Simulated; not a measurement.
# AlSiNH8 (SMILES [AlH3-][NH2+][SiH3]) at PBE0/def2-SVP

What is the electronic atomisation energy of AlSiNH8 at PBE0/def2-SVP? 

Program for the calculation: unnamed code.

53 further runs of the same task are left out: 1 that didn't finish, 52 set aside as unsound or not needed.

## (1) The system as given

AlSiNH8 has 11 atoms, charge 0, and is taken as a singlet. As SMILES, `[AlH3-][NH2+][SiH3]`. Geometry: relaxed at PBE0-D4/def2-TZVP.

Bond lengths: Al1–N2 2.069 Å, N2–Si3 1.792 Å, Al1–H4 1.609 Å, Al1–H5 1.602 Å, Al1–H6 1.601 Å, N2–H7 1.016 Å, N2–H8 1.016 Å, Si3–H9 1.487 Å, Si3–H10 1.476 Å, Si3–H11 1.475 Å. Some angles: Al1–N2–Si3 109.4°, Al1–N2–H7 107.3°, Al1–N2–H8 107.7°, Si3–N2–H7 112.7°, Si3–N2–H8 112.4°, N2–Al1–H4 97.1°, N2–Al1–H5 100.0°, N2–Al1–H6 101.1°, N2–Si3–H9 108.4°, N2–Si3–H10 107.2°.

## (2) The energy at PBE0/def2-SVP

run.yaml

```yaml
crystal:
  periodic: [false, false, false]
  atoms:
    - {symbol: Al, position_ang: [-0.900100, 1.211100, -0.740800]}
    - {symbol: "N", position_ang: [-0.028300, 0.143500, 0.802700]}
    - {symbol: Si, position_ang: [0.876200, -1.248700, 0.128600]}
    - {symbol: H, position_ang: [-0.721100, 0.091900, -1.882400]}
    - {symbol: H, position_ang: [0.093800, 2.465300, -0.806700]}
    - {symbol: H, position_ang: [-2.377200, 1.435300, -0.165100]}
    - {symbol: H, position_ang: [0.566700, 0.786500, 1.316700]}
    - {symbol: H, position_ang: [-0.768500, -0.144800, 1.435900]}
    - {symbol: H, position_ang: [1.651500, -1.882900, 1.228300]}
    - {symbol: H, position_ang: [1.794800, -0.716800, -0.896700]}
    - {symbol: H, position_ang: [-0.122500, -2.197400, -0.400100]}
basis:
  gaussian: {orbitals: def2-SVP}
accuracy: high
output: {orbitals: {seedname: orbitals}}
hamiltonian: {xc: pbe0}
```

Command:

```sh
$ dft run run.yaml --threads 1 --pin off --max-ram 3480MiB --events-out events.jsonl --progress --plain --runs-dir runs
```

Standard output:

```text
Warning: RAYON_NUM_THREADS=1 ignored (pool sized by the plan → 1); use --threads N
Functional definition: PBE0
  name "PBE0"
  parameter a = 0.25
  parameter kappa = 0.804
  parameter beta = 0.06672455060314922
  exchange = (1 - a)*pbe_x(kappa = kappa, mu = beta*pi^2/3) + a*exact_x
  correlation = pbe_c(beta = beta)
2083 factors; integrals over basis functions are off by at most 3.8e-9 eV
mean field evaluation 1: about -16077.5881 eV, gradient 4.1e1 eV
mean field evaluation 2: about -16075.1363 eV, gradient 5.3e1 eV
mean field evaluation 4: about -16081.0298 eV, gradient 3.8e-1 eV
mean field evaluation 8: about -16081.1830 eV, gradient 5.1e-2 eV
mean field evaluation 16: about -16081.1831 eV, gradient 7.1e-6 eV
mean field -16081.18305232 eV, -590.9725769552 hartree, gradient 2.2e-8 eV, S^2 0.000000; 0 other end points of the search recorded, 0 dependent functions left out
reference -16081.18305549 eV, -590.9725770719 hartree; 21, 21 occupied and 69, 69 virtual orbitals, 2083 factors
Total energy: -16081.18305549 eV, -590.9725770719 hartree
```

Wall time 9.6 s (1 thread of Intel Xeon Platinum 8488C (Sapphire Rapids), shared host); peak memory 0.33 GiB.

## (3) The Al atom, same level

run.yaml

```yaml
crystal:
  periodic: [false, false, false]
  atoms:
    - {symbol: Al, position_ang: [0.000000, 0.000000, 0.000000]}
basis:
  gaussian: {orbitals: def2-SVP}
magnetization: {spin_polarized: true, initial_magnetization: 1}
hamiltonian: {xc: {name: PBE0}}
accuracy: high
```

Run the same way, it converges to -242.16443 Eh (log not shown).

## (4) The H atom

molecule.yaml

```yaml
crystal:
  periodic: [false, false, false]
  atoms:
    - {symbol: H, position_ang: [0.000000, 0.000000, 0.000000]}
basis:
  gaussian:
    orbitals: def2-SVP
magnetization:
  spin_polarized: true
  initial_magnetization: 1
hamiltonian:
  xc: {name: PBE0}
accuracy: high
```

Run the same way, it converges to -0.50029 Eh (log not shown).

## (5) The N atom at the same level

input.yaml

```yaml
crystal:
  periodic: [false, false, false]
  atoms:
    - symbol: N
      position_ang: [0.000000, 0.000000, 0.000000]
basis:
  gaussian: {orbitals: def2-SVP}
total_charge: 0
magnetization: {spin_polarized: true, initial_magnetization: 3}
hamiltonian: {xc: {name: PBE0}}
accuracy: high
```

Run the same way, it converges to -54.47898 Eh (log not shown).

## (6) The Si atom

job.yaml

```yaml
basis:
  gaussian:
    orbitals: def2-SVP
crystal:
  periodic: [false, false, false]
  atoms:
    - {symbol: Si, position_ang: [0.000000, 0.000000, 0.000000]}
magnetization:
  spin_polarized: true
  initial_magnetization: 2
hamiltonian:
  xc: {name: PBE0}
accuracy: high
```

Run the same way, it converges to -289.15194 Eh (log not shown).

## (7) Outcome

At PBE0/def2-SVP:

```
                     quantity          value
       molecule: total energy  -590.97258 Eh
        molecule: HOMO energy       -7.45 eV
        molecule: LUMO energy       -0.37 eV
      molecule: HOMO–LUMO gap        7.08 eV
        Al atom: total energy  -242.16443 Eh
                Al atom: ⟨S²⟩          0.753
         H atom: total energy    -0.50029 Eh
                 H atom: ⟨S²⟩          0.750
         N atom: total energy   -54.47898 Eh
                 N atom: ⟨S²⟩          3.753
        Si atom: total energy  -289.15194 Eh
                Si atom: ⟨S²⟩          2.004
electronic atomisation energy      31.971 eV
```

What this shows: Taking the molecule apart into free atoms costs 31.97 eV (3085 kJ/mol), before zero-point energy and without spin-orbit coupling.
